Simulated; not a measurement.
# Phosphorus, beta-Sn type under RPBE: from relaxation to bulk modulus

What does RPBE give for phosphorus in the beta-Sn type structure? We relax it, solve it on a dense k-mesh, then scale the cell to 7 volumes from 88 to 112 % of the relaxed one and try a fit of the equation of state. Spin polarisation is left out. The k-meshes are 13×13×9 for the relaxation; 20×20×16 for the dense run; 14×14×11 for the volumes.

Computed with an electronic-structure code (DFT RPBE, plane waves (420 eV) with PAW, scalar-relativistic; PBE-made PAW files, unless a step says otherwise).

### 1 The system as given

Symmetry: I4_1/amd, No. 141, tetragonal system. Conventional cell: a = 4.892 Å, b = 4.892 Å, c = 2.671 Å, α = 90.00°, β = 90.00°, γ = 90.00°. Around P (site symmetry -4m2) lie 6 P at 2.54 to 2.67 Å.

Structure file:

```
P
1.0
    -2.44617    2.44617    1.33561
     2.44617   -2.44617    1.33561
     2.44617    2.44617   -1.33561
P
2
Direct
  0.00000 0.00000 0.00000
  0.75000 0.25000 0.50000
```

### 2 Geometry optimisation

Contents of input.yaml:

```yaml
crystal:
  lattice:
    - [-2.4461665399, 2.4461665399, 1.3356069308]
    - [2.4461665399, -2.4461665399, 1.3356069308]
    - [2.4461665399, 2.4461665399, -1.3356069308]
  atoms:
    - { symbol: P, position: [0.0, 0.0, 0.0] }
    - { symbol: P, position: [0.75, 0.25, 0.5] }
hamiltonian:
  xc: rpbe
  pseudopotentials:
    kind: paw
    paw:
      P: "pseudopotentials/P.paw"
basis:
  ecutwfc: 420
  fft_grid_basis: typed
kpoints:
  mp_grid: { grid: [13, 13, 9], shift: [0, 0, 0] }
magnetization:
  spin_polarized: false
scf:
  occupations: { method: fermi_dirac, width: 0.1 }
relax:
  max_steps: 60
  f_tol: 0.01
  cell: {}
```

Run with:

```
dft run input.yaml --threads 2 --pin off --max-ram 5120MiB --backend cpu --events-out ev --progress --plain --runs-dir out
```

Output:

```text
Warning: crystal.symmetry: narrowed to the stabiliser of the k-point mesh — unitary ops 16 → 4; excluded 12 operations that carry a point of the 13×13×9 mesh (shift [0, 0, 0]) off the mesh (the run samples exactly the mesh kpoints.mp_grid names, as under crystal.symmetry.detect: false, and its converged state has the mesh's symmetry, not the crystal's; ε∞, the Born charges and the force constants of a linear response (`dielectric:` by the response, `phonons.method: dfpt`) are averaged over those of the crystal's operations that the state keeps within a tolerance, where `mesh_tensors`, `unaveraged_element` or `gamma_mean_max_change_ev_ang2` stands beside them; a row that `dielectric.field_direction` solves alone is averaged likewise, with nothing beside; a Γ-centred mesh of equal divisions is mapped onto itself by every operation and keeps the whole group, as does a half-shifted one under kpoints.further_shifts: images)
Warning: RAYON_NUM_THREADS=2 ignored (pool sized by the plan → 2); use --threads N
Engine: dft, aarch64-unknown-linux-gnu
Pseudopotentials: kind: paw
Pseudopotential: P, paw, valence charge 5, recommended cutoff 420 eV (normal), <dir>
Functional definition: RPBE
  parameter kappa = 0.804
  parameter beta = 0.06672455060314922
  exchange = rpbe_x(kappa = kappa, mu = beta*pi^2/3)
  correlation = pbe_c(beta = beta)
Crystal: 2 atoms, lattice volume = 31.968 Å³
Basis set: ecut = 420 eV, 617 PW (Γ), exchange–correlation on 50×50×50 points (8 copies of the dense FFT grid, shifted against one another)
Bands: 9, of which v1, the nominal top of the filled ones, is band 5 counted from 1 (4 counted from 0)
Symmetry: 4 space group operations
k-points: 413 of 1521
Non-local potential: P, projectors of the file, l = 0: 2, l = 1: 2, l = 2: 2
PAW form: soft (Blöchl's): semilocal exchange-correlation on the pseudo side does not see the compensation charge
PAW frozen core: P, regenerated for the run's functional, and the local potential with it (the file was generated under x = pbe(κ = 0.804, μ = 0.2195149727645171), c = pbe(β = 0.06672455060314922))
PAW one-centre angular grid: P, 110 points (default); XC on 64 Gauss nodes
Initial density: superposition of atomic densities (neutral atoms: chi_scale 0, normalization atom), corrected by the library's trained network
Initial wavefunctions: pseudopotential atomic-orbital guess
Functional: x = rpbe, c = pbe(β = 0.06672455060314922)
SCF iter   1: F=—  HF=-1516.917633 eV  |F-HF|=—  |Δ(HF+E_count)|=         —  Δρ=2.89e-3  dr2=1.28e-3  ethr=1.77e-3  ⟨swp⟩=6.6  Hψ=31813  notcnv=0
preconditioner: auto → none  [metal: Δε(μ)=0.020 eV  Ē_g=10.373 eV  σ=0.100 eV  W_gap=0.05  n_scr=4 (ndim 8)  ℏωp=20.8 eV  f_vac=0.000  D(μ)=0.94/eV (n_scr^D=4)  sad-step TF]
SCF iter   2: F=—  HF=-1516.917453 eV  |F-HF|=—  |Δ(HF+E_count)|=   1.80e-4  Δρ=1.72e-3  dr2=4.65e-4  ethr=1.28e-5  ⟨swp⟩=2.0  Hψ=8664  notcnv=0
SCF iter   3: F=—  HF=-1516.917567 eV  |F-HF|=—  |Δ(HF+E_count)|=   1.14e-4  Δρ=1.03e-4  dr2=2.49e-6  ethr=4.65e-6  ⟨swp⟩=2.2  Hψ=5831  notcnv=0
SCF iter   4: F=—  HF=-1516.917566 eV  |F-HF|=—  |Δ(HF+E_count)|=   1.03e-6  Δρ=2.37e-5  dr2=9.67e-8  ethr=2.49e-8  ⟨swp⟩=2.5  Hψ=5981  notcnv=0
iter 5 did not close the SCF: its close was put off for the readings that it lacked (scf_convergence_deferred on its scf_iter line)
SCF iter   5: F=-1516.917566 eV  HF=-1516.917566 eV  |F-HF|=2.45e-8  |Δ(HF+E_count)|=   3.36e-8  Δρ=8.19e-6  dr2=3.78e-8  ethr=9.67e-10  ⟨swp⟩=2.2  Hψ=5858  notcnv=0
SCF iter   6: F=-1516.917566 eV  HF=-1516.917566 eV  |F-HF|=4.30e-10  |Δ(HF+E_count)|=   9.82e-9  Δρ=1.80e-6  dr2=7.29e-10  ethr=3.78e-10  ⟨swp⟩=2.6  Hψ=13395  notcnv=0
SCF 1 converged in 6 iterations: F = -1516.917566 eV  dr2 = 7.29e-10
relax step   1: F+E_penalty+E_count = -1516.91756585 eV  Δ(F+E_penalty+E_count) = +0.000e0 eV  max|allowed force component| = 7.918e-3 eV/Å  Δτ_max = 0.0000 Å  P = -3.561 GPa  Ω = 31.968 Å³  (6 SCF iters, dr2 threshold 1.00e-7 eV, accepted)
[... from here on, the SCF cycles and remarks between the steps are left out, and one step in 2 is shown ...]
relax step   2: F+E_penalty+E_count = -1516.93354151 eV  Δ(F+E_penalty+E_count) = -1.598e-2 eV  max|allowed force component| = 6.769e-3 eV/Å  Δτ_max = 0.0014 Å  P = -0.948 GPa  Ω = 30.927 Å³  energy of the carried Pulay correction = +1.310e-4 eV  (6 SCF iters, dr2 threshold 2.00e-7 eV, accepted)
relax step   4: F+E_penalty+E_count = -1516.93664561 eV  Δ(F+E_penalty+E_count) = -9.038e-4 eV  max|allowed force component| = 3.628e-2 eV/Å  Δτ_max = 0.0023 Å  P = +0.410 GPa  Ω = 30.435 Å³  energy of the carried Pulay correction = +1.959e-4 eV  (6 SCF iters, dr2 threshold 2.00e-7 eV, accepted)
relax step   6: F+E_penalty+E_count = -1516.97730821 eV  Δ(F+E_penalty+E_count) = -3.618e-2 eV  max|allowed force component| = 1.657e-1 eV/Å  Δτ_max = 0.0315 Å  P = +2.527 GPa  Ω = 30.041 Å³  energy of the carried Pulay correction = +2.565e-4 eV  (6 SCF iters, dr2 threshold 2.00e-7 eV, accepted)
relax step   8: F+E_penalty+E_count = -1517.13489961 eV  Δ(F+E_penalty+E_count) = -1.369e-1 eV  max|allowed force component| = 4.080e-1 eV/Å  Δτ_max = 0.0373 Å  P = +2.926 GPa  Ω = 31.076 Å³  energy of the carried Pulay correction = +1.312e-4 eV  (6 SCF iters, dr2 threshold 2.00e-7 eV, accepted)
relax step  10: F+E_penalty+E_count = -1517.33176097 eV  Δ(F+E_penalty+E_count) = -7.543e-2 eV  max|allowed force component| = 2.485e-1 eV/Å  Δτ_max = 0.0411 Å  P = +2.097 GPa  Ω = 33.517 Å³  energy of the carried Pulay correction = -1.668e-4 eV  (6 SCF iters, dr2 threshold 2.00e-7 eV, accepted)
relax step  12: F+E_penalty+E_count = -1517.38790830 eV  Δ(F+E_penalty+E_count) = -5.927e-3 eV  max|allowed force component| = 8.434e-2 eV/Å  Δτ_max = 0.0153 Å  P = -0.356 GPa  Ω = 35.838 Å³  energy of the carried Pulay correction = -4.331e-4 eV  (6 SCF iters, dr2 threshold 2.00e-7 eV, accepted)
relax step  14: F+E_penalty+E_count = -1517.39524384 eV  Δ(F+E_penalty+E_count) = -1.393e-3 eV  max|allowed force component| = 3.897e-2 eV/Å  Δτ_max = 0.0024 Å  P = +0.360 GPa  Ω = 36.185 Å³  energy of the carried Pulay correction = -4.663e-4 eV  (6 SCF iters, dr2 threshold 2.00e-7 eV, accepted)
relax step  16: F+E_penalty+E_count = -1517.39620870 eV  Δ(F+E_penalty+E_count) = -5.396e-4 eV  max|allowed force component| = 5.661e-3 eV/Å  Δτ_max = 0.0011 Å  P = -0.024 GPa  Ω = 36.598 Å³  energy of the carried Pulay correction = -5.101e-4 eV  (6 SCF iters, dr2 threshold 2.00e-7 eV, accepted)
relax step  18: F+E_penalty+E_count = -1517.42573373 eV  Δ(F+E_penalty+E_count) = -2.950e-2 eV  max|allowed force component| = 7.874e-4 eV/Å  Δτ_max = 0.0000 Å  P = +0.910 GPa  Ω = 36.665 Å³  stress off target by 1.50e0 GPa  SCF on the basis re-selected at this cell (its energy is not comparable with the rows above)  (6 SCF iters)
relax step  20: F+E_penalty+E_count = -1517.45333935 eV  Δ(F+E_penalty+E_count) = -1.337e-2 eV  max|allowed force component| = 3.056e-2 eV/Å  Δτ_max = 0.0218 Å  P = +0.712 GPa  Ω = 39.545 Å³  energy of the carried Pulay correction = -5.357e-4 eV  (6 SCF iters, dr2 threshold 2.00e-7 eV, accepted)
relax step  22: F+E_penalty+E_count = -1517.47878172 eV  Δ(F+E_penalty+E_count) = -1.175e-2 eV  max|allowed force component| = 2.028e-2 eV/Å  Δτ_max = 0.0156 Å  P = +0.229 GPa  Ω = 42.367 Å³  energy of the carried Pulay correction = -1.225e-3 eV  (6 SCF iters, dr2 threshold 2.00e-7 eV, accepted)
relax step  24: F+E_penalty+E_count = -1517.48654483 eV  Δ(F+E_penalty+E_count) = -2.322e-3 eV  max|allowed force component| = 5.051e-3 eV/Å  Δτ_max = 0.0048 Å  P = -0.024 GPa  Ω = 44.460 Å³  energy of the carried Pulay correction = -1.692e-3 eV  (6 SCF iters, dr2 threshold 2.00e-7 eV, accepted)
relax step  26: F+E_penalty+E_count = -1517.48667895 eV  Δ(F+E_penalty+E_count) = -1.198e-4 eV  max|allowed force component| = 1.127e-3 eV/Å  Δτ_max = 0.0000 Å  P = -0.011 GPa  Ω = 44.553 Å³  energy of the carried Pulay correction = -1.711e-3 eV  (6 SCF iters, dr2 threshold 1.73e-7 eV, accepted)
relax step  28: F+E_penalty+E_count = -1517.52089878 eV  Δ(F+E_penalty+E_count) = -1.153e-2 eV  max|allowed force component| = 5.622e-3 eV/Å  Δτ_max = 0.0164 Å  P = +0.410 GPa  Ω = 46.077 Å³  energy of the carried Pulay correction = -1.656e-4 eV  (6 SCF iters, dr2 threshold 2.00e-7 eV, accepted)
relax step  30: F+E_penalty+E_count = -1517.53614845 eV  Δ(F+E_penalty+E_count) = -6.436e-3 eV  max|allowed force component| = 1.144e-2 eV/Å  Δτ_max = 0.0141 Å  P = +0.256 GPa  Ω = 48.989 Å³  energy of the carried Pulay correction = -7.036e-4 eV  (6 SCF iters, dr2 threshold 2.00e-7 eV, accepted)
relax step  32: F+E_penalty+E_count = -1517.53998850 eV  Δ(F+E_penalty+E_count) = -5.141e-4 eV  max|allowed force component| = 1.029e-2 eV/Å  Δτ_max = 0.0080 Å  P = +0.040 GPa  Ω = 51.403 Å³  energy of the carried Pulay correction = -1.163e-3 eV  (5 SCF iters, dr2 threshold 2.00e-7 eV, accepted)
relax step  34: F+E_penalty+E_count = -1517.54000361 eV  Δ(F+E_penalty+E_count) = -1.511e-5 eV  max|allowed force component| = 3.628e-5 eV/Å  Δτ_max = 0.0006 Å  P = -0.002 GPa  Ω = 51.382 Å³  energy of the carried Pulay correction = -1.159e-3 eV  (6 SCF iters, accepted)
relax step  36: F+E_penalty+E_count = -1517.54904548 eV  Δ(F+E_penalty+E_count) = -1.843e-3 eV  max|allowed force component| = 2.842e-3 eV/Å  Δτ_max = 0.0063 Å  P = +0.124 GPa  Ω = 52.153 Å³  energy of the carried Pulay correction = -5.913e-5 eV  (5 SCF iters, dr2 threshold 2.00e-7 eV, accepted)
relax step  38: F+E_penalty+E_count = -1517.55277667 eV  Δ(F+E_penalty+E_count) = -1.612e-3 eV  max|allowed force component| = 1.877e-2 eV/Å  Δτ_max = 0.0119 Å  P = +0.068 GPa  Ω = 54.741 Å³  energy of the carried Pulay correction = -3.719e-4 eV  (5 SCF iters, dr2 threshold 2.00e-7 eV, accepted)
relax step  40: F+E_penalty+E_count = -1517.55314552 eV  Δ(F+E_penalty+E_count) = -2.429e-5 eV  max|allowed force component| = 4.296e-4 eV/Å  Δτ_max = 0.0007 Å  P = -0.016 GPa  Ω = 56.021 Å³  energy of the carried Pulay correction = -5.848e-4 eV  (4 SCF iters, dr2 threshold 3.69e-8 eV, accepted)
relax step  42: F+E_penalty+E_count = -1517.55549002 eV  Δ(F+E_penalty+E_count) = -5.640e-4 eV  max|allowed force component| = 2.249e-2 eV/Å  Δτ_max = 0.0093 Å  P = +0.059 GPa  Ω = 57.257 Å³  energy of the carried Pulay correction = -9.909e-5 eV  (6 SCF iters, dr2 threshold 3.79e-8 eV, accepted)
relax step  44: F+E_penalty+E_count = -1517.55564478 eV  Δ(F+E_penalty+E_count) = -1.311e-5 eV  max|allowed force component| = 5.498e-3 eV/Å  Δτ_max = 0.0012 Å  P = +0.019 GPa  Ω = 58.725 Å³  energy of the carried Pulay correction = -2.604e-4 eV  (4 SCF iters, dr2 threshold 4.71e-8 eV, accepted)
relax step  46: F+E_penalty+E_count = -1517.55607608 eV  Δ(F+E_penalty+E_count) = -4.114e-4 eV  max|allowed force component| = 9.341e-4 eV/Å  Δτ_max = 0.0000 Å  P = +0.002 GPa  Ω = 58.617 Å³  stress off target by 2.14e-2 GPa  SCF on the basis re-selected at this cell (its energy is not comparable with the rows above)  (5 SCF iters)
[... 1 line left out ...]
SCF converged after 5 iterations
Free energy (F): -1517.556076 eV
Harris-Foulkes:  -1517.556076 eV  (|F-HF|=9.09e-13)
Internal energy: -1517.535716 eV  (E = F + TS)
E sigma→0 (E₀):  -1517.545896 eV
Entropy (-TS):   -0.020360 eV (-10.180 meV/atom)
Fermi energy:    3.027931 eV
--- Per-component energies (eV) ---
  E_band       = -29.453192
  E_kinetic    = 137.633979
  E_local      = -395.249980  (includes V_loc(G=0)·N_el)
  E_nonlocal   = 66.406433
  E_hartree    = 147.693517
  E_xc         = -121.674632
  E_vxc        = -119.426219  (∫ρ·V_xc dr)
  E_paw        = -1144.773913  (= ΣΔE_a)
  E_vpaw       = -14.204444  (= ΣTr[D̂ρ^β])
  E_aug_tail   = 0.000007  (compensation charges beyond the density's cutoff)
  E_ewald      = -207.510027
  E_core_change = -0.061100  (= ΣΔE_core)
  E_smearing   = -0.020360  (= −TS)
  E_closure    = 0.000000  (closes the sum)
  Σ components = -1517.556076   (vs F -1517.556076, Δ=0.00e0)
--- Forces (eV/Å), atoms counted from 1 ---
  atom   1  P      0.00093411    -0.00093411    -0.00000000
  atom   2  P     -0.00093411     0.00093411     0.00000000
  max |Σ_I F_I| component: 0.00e0 eV/Å
--- Stress (GPa, compression-positive) ---
        0.005423      -0.015978      -0.000523
       -0.015978       0.005423      -0.000523
       -0.000523      -0.000523      -0.003473
  P = ⅓ Tr σ = 0.0025 GPa (0.025 kbar)
--- Relaxed structure (41 steps of the walk, 40 accepted, 5 SCFs on fresh bases) ---
  F+E_penalty+E_count = -1517.55607608 eV   max|allowed force component| = 9.341e-4 eV/Å   (the final SCF, on the basis selected at the relaxed cell)
  cell:  # Å, volume = 58.6168 Å³
    - [-4.56550200812187, 4.93226533877441, 1.3064689824262552]
    - [4.93226533877441, -4.56550200812187, 1.3064689824262552]
    - [2.2728600953520552, 2.2728600953520552, -0.6347412706157565]
  atoms:
    - { symbol: P, position: [-0.06851539800360458, 0.06851539800360458, 0.0] }
    - { symbol: P, position: [0.8185153980036045, 0.1814846019963955, 0.49999999999999994] }
```

It took 2.8 min on 2 threads of Arm Neoverse V2, shared host; peak memory 0.54 GiB.

Step by step:

```
step  energy change (meV/atom)  largest force (eV/Å)  pressure (GPa)  volume (Å³/atom)  accepted
   1                      0.00                0.0079           -3.56            15.984       yes
   3                     -9.09                0.0270            0.24            15.249       yes
   5                    -11.78                0.0677            0.90            15.148       yes
   7                    -40.21                0.2513            4.68            14.987       yes
   9                   -169.38                0.2114            3.65            15.972       yes
  11                   -232.21                0.0001            1.71            17.094       yes
  13                   -238.14                0.0773            0.32            18.119       yes
  15                   -239.05                0.0180            0.04            18.222       yes
  17                   -239.33                0.0017           -0.01            18.333       yes
  19                   -261.20                0.0032            0.44            19.121       yes
  21                   -274.73                0.0425            0.71            20.462       yes
  23                   -283.33                0.1211            0.89            21.755       yes
  25                   -284.50                0.0098            0.00            22.285       yes
  27                   -295.90                0.0016            0.55            22.277       yes
  29                   -306.07                0.0210            0.38            23.759       yes
  31                   -310.95                0.0224            0.14            25.233       yes
  33                   -311.21                0.0174           -0.07            25.676        no
  35                   -314.82                0.0000            0.18            25.691       yes
  37                   -316.80                0.0070            0.15            26.600       yes
  39                   -317.78                0.0111            0.08            28.012       yes
  41                   -318.68                0.0001            0.03            28.011       yes
  43                   -319.03                0.0058            0.02            29.287       yes
  45                   -319.05                0.0009            0.00            29.308       yes
  46                   -319.26                0.0009            0.00            29.308       yes
```

Steps that repeat a cell are solved on a basis chosen anew, so their changes of energy are no gain of the relaxation.

The cell of the run, before and after:

|  | before | after | change |
| --- | --- | --- | --- |
| a (Å) | 3.708 | 6.847 | +84.6 % |
| b (Å) | 3.708 | 6.847 | +84.6 % |
| c (Å) | 3.708 | 3.276 | -11.6 % |
| α (°) | 97.45 | 89.99 | -7.7 % |
| β (°) | 97.45 | 89.99 | -7.7 % |
| γ (°) | 137.78 | 157.56 | +14.4 % |
| volume (Å³/atom) | 15.984 | 29.308 | +83.4 % |
| shortest distance (Å) | 2.536 | 2.233 | -11.9 % |
| space group (spins left aside) | I4_1/amd | Cmcm | changed |

### 3 The energy on a finer k-mesh

Contents of input.yaml:

```yaml
crystal:
  lattice:
    - [-4.5655020081, 4.9322653388, 1.3064689824]
    - [4.9322653388, -4.5655020081, 1.3064689824]
    - [2.2728600954, 2.2728600954, -0.6347412706]
  atoms:
    - { symbol: P, position: [0.931484602, 0.068515398, 0.0] }
    - { symbol: P, position: [0.818515398, 0.181484602, 0.5] }
hamiltonian:
  xc: rpbe
  pseudopotentials:
    kind: paw
    paw:
      P: "pseudopotentials/P.paw"
basis:
  ecutwfc: 420
  fft_grid_basis: typed
kpoints:
  mp_grid: { grid: [20, 20, 16], shift: [0, 0, 0] }
magnetization:
  spin_polarized: false
scf:
  occupations: { method: fermi_dirac, width: 0.1 }
```

Run with:

```
dft run input.yaml --threads 2 --pin off --max-ram 5120MiB --backend cpu --events-out ev --progress --plain --runs-dir out
```

Output (excerpt; [...] marks lines left out):

```text
Warning: RAYON_NUM_THREADS=2 ignored (pool sized by the plan → 2); use --threads N
[...]
[... 3 set-up lines as earlier in the session ...]
[...]
Crystal: 2 atoms, lattice volume = 58.617 Å³
Basis set: ecut = 420 eV, 1149 PW (Γ)
Bands: 9, of which v1, the nominal top of the filled ones, is band 5 counted from 1 (4 counted from 0)
[... 1 set-up line as earlier in the session ...]
Space group: C2/c (ITA 15), of the structure as read, at distance tolerance 3.9e-5 Å
k-points: 1692 of 6400
[...]
SCF iter   1: F=—  HF=-1517.569011 eV  |F-HF|=—  |Δ(HF+E_count)|=         —  Δρ=2.90e-3  dr2=8.53e-3  ethr=1.77e-3  ⟨swp⟩=6.7  Hψ=139938  notcnv=0
[...]
SCF iter   6: F=-1517.565399 eV  HF=-1517.565399 eV  |F-HF|=1.34e-9  |Δ(HF+E_count)|=   1.32e-7  Δρ=1.11e-6  dr2=5.65e-10  ethr=4.34e-10  ⟨swp⟩=1.1  Hψ=46157  notcnv=0
[...]
SCF converged after 6 iterations
Free energy (F): -1517.565399 eV
[...]
E sigma→0 (E₀):  -1517.556840 eV
Entropy (-TS):   -0.017117 eV (-8.558 meV/atom)
Fermi energy:    2.982158 eV
[...]
```

It took 20 s on 2 threads of Arm Neoverse V2, shared host; peak memory 1.1 GiB.

### 4 Equation of state: 88 %

Contents of input.yaml:

```yaml
crystal:
  lattice:
    - [-4.3750473958, 4.7265108169, 1.251968285]
    - [4.7265108169, -4.3750473958, 1.251968285]
    - [2.1780453986, 2.1780453986, -0.6082623856]
  atoms:
    - { symbol: P, position: [0.931484602, 0.068515398, 0.0] }
    - { symbol: P, position: [0.818515398, 0.181484602, 0.5] }
hamiltonian:
  xc: rpbe
  pseudopotentials:
    kind: paw
    paw:
      P: "pseudopotentials/P.paw"
basis:
  ecutwfc: 420
  fft_grid_basis: typed
kpoints:
  mp_grid: { grid: [14, 14, 11], shift: [0, 0, 0] }
magnetization:
  spin_polarized: false
scf:
  occupations: { method: fermi_dirac, width: 0.1 }
  lower_state_search: "off"
output:
  stress: true
```

Run with:

```
dft run input.yaml --threads 2 --pin off --max-ram 5120MiB --backend cpu --events-out ev --progress --plain --runs-dir out
```

Output (excerpt; [...] marks lines left out):

```text
Warning: RAYON_NUM_THREADS=2 ignored (pool sized by the plan → 2); use --threads N
[...]
[... 3 set-up lines as earlier in the session ...]
[...]
Crystal: 2 atoms, lattice volume = 51.583 Å³
Basis set: ecut = 420 eV, 999 PW (Γ)
Bands: 9, of which v1, the nominal top of the filled ones, is band 5 counted from 1 (4 counted from 0)
[... 1 set-up line as earlier in the session ...]
Space group: C2/c (ITA 15), of the structure as read, at distance tolerance 3.7e-5 Å
k-points: 582 of 2156
[...]
SCF iter   1: F=—  HF=-1517.412673 eV  |F-HF|=—  |Δ(HF+E_count)|=         —  Δρ=3.18e-3  dr2=9.23e-3  ethr=1.77e-3  ⟨swp⟩=7.1  Hψ=49148  notcnv=0
[...]
SCF iter   6: F=-1517.409476 eV  HF=-1517.409476 eV  |F-HF|=2.10e-9  |Δ(HF+E_count)|=   1.77e-7  Δρ=1.53e-6  dr2=1.52e-9  ethr=8.83e-10  ⟨swp⟩=3.7  Hψ=22313  notcnv=0
[...]
SCF converged after 6 iterations
Free energy (F): -1517.409476 eV
[...]
E sigma→0 (E₀):  -1517.401719 eV
Entropy (-TS):   -0.015515 eV (-7.757 meV/atom)
Fermi energy:    4.216282 eV
[...]
--- Stress (GPa, compression-positive) ---
        8.920108       1.439823      -0.547281
        1.439823       8.920108      -0.547281
       -0.547281      -0.547281       6.681523
  P = ⅓ Tr σ = 8.1739 GPa (81.739 kbar)
```

Run time: 7.5 s. Hardware: 2 threads of Arm Neoverse V2, shared host; peak memory 0.54 GiB.

(Part 1 of 2 ends here.)
